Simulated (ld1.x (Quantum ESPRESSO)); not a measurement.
# Pseudopotential generation for Be: ultrasoft, LDA (PW92)

Aim: build the potential from the settings below, then test how well it stands in for the atom: other configurations, scattering, ghost states and the plane-wave cutoff that it needs.

The numbers are computed with ld1.x (Quantum ESPRESSO) 7.5 (LDA (PW92), scalar-relativistic, spin-unpolarised reference atom).

## (1) Starting point

Typed settings, in words:

| Property | Result |
| --- | --- |
| element | beryllium (Be, Z = 4) |
| type | ultrasoft |
| frozen core | none |
| valence charge | 4 |
| reference configuration | 1s2 2s2 2p0 |
| partial waves | 1s (bound): rcut 0.90, rcutus 0.95 bohr; 2s (bound): rcut 0.90, rcutus 0.95 bohr; 2p (bound, empty): rcut 3.80, rcutus 4.05 bohr; 2p channel at 1.2 Ry: rcut 3.80, rcutus 4.05 bohr; 3d channel at 0.35 Ry: rcut 3.60, rcutus 3.80 bohr |
| local potential | all-electron potential smoothed inside 1.75 bohr (lloc = -1) |
| core correction | not asked for |
| augmentation charge | built from norm-conserving waves at rcut, not smoothed further |

The outer shells as boxes (Hund's rule for the drawing; the calculation is spin-unpolarised):

```
1s [↑↓]
2s [↑↓]
2p [  ][  ][  ]
```

## (2) Generating the potential

Be.in reads:

```
 &input
   title='Be', zed=4., rel=1, dft='PW', iswitch=3,
   config='[He] 2s2 2p0 3d-2',
   nld=3, rlderiv=4.40, eminld=-10.0, emaxld=5.0, deld=0.04
 /
 &inputp
   pseudotype=3, tm=.true., lloc=-1, rcloc=1.75,
   nlcc=.false.,
   file_pseudopw='Be.UPF', file_wfcaegen='ae.wfc', file_wfcncgen='nc.wfc', file_beta='beta', file_chi='chi', file_wfcusgen='us.wfc'
 /
5
1S  1  0   2.00   0.00  0.90  0.95  0.0
2S  2  0   2.00   0.00  0.90  0.95  0.0
2P  2  1   0.00   0.00  3.80  4.05  0.0
2P  2  1   0.00   1.20  3.80  4.05  0.0
3D  3  2  -2.00   0.35  3.60  3.80  0.0
 &test
   configts(1)='1s2 2s2 2p0'
 /
```

Launch:

```bash
$ ld1.x < Be.in > Be.out
```

The output, Be.out (without the banner and most projector matrices):

```text
     Program LD1 v.7.5

     !!!!!!!!!!!!!!!!!!! WARNING !!!!!!!!!!!!!!!!!!!!!!!
     Message from routine ld1_readin:
     US requires at least two energies per channel 3D
     !!!!!!!!!!!!!!!!!!!!!!!!!!!!!!!!!!!!!!!!!!!!!!!!!!!
     --------------------------- All-electron run ----------------------------

     Be
     scalar relativistic calculation

     atomic number is  4.00
     dft =PW   lsd =0 sic =0 latt =0  beta=0.20 tr2=1.0E-14
     Exchange-correlation= PW
                           (   1   4   0   0   0   0   0)
     mesh =1041 r(mesh) = 100.85720 a.u. xmin = -7.00 dx = 0.01250
     1 Ry =  13.60569312 eV, c = 137.03599908

     n l     nl                  e(Ry)          e(Ha)          e(eV)
     1 0     1S 1( 2.00)        -7.7134        -3.8567      -104.9464
     2 0     2S 1( 2.00)        -0.4116        -0.2058        -5.6002
     2 1     2P 1( 0.00)        -0.1543        -0.0772        -2.1000

     final scf error:  6.9E-15 reached in  16 iterations

     Etot =     -28.898536 Ry,     -14.449268 Ha,    -393.184614 eV

     Ekin =      28.633560 Ry,      14.316780 Ha,     389.579430 eV
     Encl =     -66.735906 Ry,     -33.367953 Ha,    -907.988253 eV
     Eh   =      14.233125 Ry,       7.116562 Ha,     193.651525 eV
     Exc  =      -5.029315 Ry,      -2.514657 Ha,     -68.427316 eV

     normalization and overlap integrals

     s(1S/1S) =  1.000000  <r> =   0.4250  <r2> =    0.2465  r(max) =   0.2695
     s(2S/2S) =  1.000000  <r> =   2.6194  <r2> =    8.2549  r(max) =   2.0415
     s(2P/2P) =  1.000000  <r> =   3.1863  <r2> =   12.9353  r(max) =   2.2846

     ------------------------ End of All-electron run ------------------------

     --------------------- Generating US pseudopotential ---------------------

      Generating local potential from pseudized AE potential:
      Matching radius rcloc =   1.7500

      Local pseudo, rcloc= 1.757 Estimated cut-off energy=     7.57 Ry

      Wfc   1S  rcut= 0.895  Using Troullier-Martins method
      Wfc-us  1S rcutus= 0.941  Estimated cut-off energy=    59.02 Ry

      Wfc   2S  rcut= 0.895  Using Troullier-Martins method
      Wfc-us  2S rcutus= 0.941  Estimated cut-off energy=   128.89 Ry

      Wfc   2P  rcut= 3.814  Using Troullier-Martins method
      Wfc-us  2P rcutus= 4.010  Estimated cut-off energy=     4.92 Ry

      Wfc   2P  rcut= 3.814  Using Troullier-Martins method
      Wfc-us  2P rcutus= 4.010  Estimated cut-off energy=     5.23 Ry

      Wfc   3D  rcut= 3.628  Using Troullier-Martins method
      Wfc-us  3D rcutus= 3.814  Estimated cut-off energy=     7.42 Ry

       Warning: n=1, l=0 expected 0 nodes, found 1
       Setting wfc to zero for this iteration
       (This warning will only be printed once per wavefunction)

     ------------------- End of pseudopotential generation -------------------

     [... the all-electron block is printed once more ...]


     Computing logarithmic derivative in   4.40383
     Computing logarithmic derivative in   4.40383
     Computing the partial wave expansion
     R is outside the sphere for l=    0 j= 0.00
     R is outside the sphere for l=    0 j= 0.00
     R is outside the sphere for l=    1 j= 0.00
     R is outside the sphere for l=    1 j= 0.00
     R is outside the sphere for l=    2 j= 0.00

     ---------------------- Testing the pseudopotential ----------------------

     Be
     scalar relativistic calculation

     atomic number is  4.00   valence charge is  4.00
     dft =PW   lsd =0 sic =0 latt =0  beta=0.20 tr2=1.0E-14
     mesh =1041 r(mesh) = 100.85720 xmin = -7.00 dx = 0.01250

     n l     nl             e AE (Ry)        e PS (Ry)    De AE-PS (Ry)
     1 0     1S   1( 2.00)       -7.71342       -8.07056        0.35715  !
     2 0     2S   1( 2.00)       -0.41161       -0.36560       -0.04601  !
     2 1     2P   1( 0.00)       -0.15435       -0.20065        0.04630  !

     eps = 4.2E-17  iter = 11

     Etot =     -28.898536 Ry,     -14.449268 Ha,    -393.184614 eV
     Etotps =   -28.057363 Ry,     -14.028681 Ha,    -381.739865 eV

     Ekin =       7.611409 Ry,       3.805704 Ha,     103.558490 eV
     Encl =     -29.048193 Ry,     -14.524097 Ha,    -395.220806 eV
     Ehrt =      12.606207 Ry,       6.303103 Ha,     171.516182 eV
     Ecxc =      -4.523812 Ry,      -2.261906 Ha,     -61.549603 eV
     Epseu=     -14.702972 Ry,      -7.351486 Ha,    -200.044128 eV

     ---------------------- End of pseudopotential test ----------------------
```

Wall time 2 s (1 thread of Intel Xeon 6975P-C, shared host). (Generation and the later configuration tests together.)

All-electron and pseudo partial waves u(r) = r·R(r), from the program's wave files:

```
r (bohr)   1s AE   1s PS
   0.202  1.3314  0.6318
   0.405  1.2617  0.9429
   0.607  0.9256  0.8703
   0.810  0.6154  0.6146
   1.012  0.3908  0.3908
   1.215  0.2410  0.2410
   1.418  0.1460  0.1460
   1.620  0.0877  0.0877
   1.822  0.0522  0.0522
   2.025  0.0308  0.0308
   2.228  0.0180  0.0180
   2.430  0.0106  0.0106
   2.632  0.0062  0.0062
   2.835  0.0036  0.0036
   3.037  0.0021  0.0021
   3.240  0.0012  0.0012
   3.442  0.0007  0.0007
   3.645  0.0004  0.0004
   3.847  0.0002  0.0002
   4.050  0.0001  0.0001
   4.252  0.0001  0.0001
   4.455  0.0000  0.0000
   4.658  0.0000  0.0000
   4.860  0.0000  0.0000
   5.062  0.0000  0.0000
   5.265  0.0000  0.0000
```

(Part 1 of 2 ends here.)
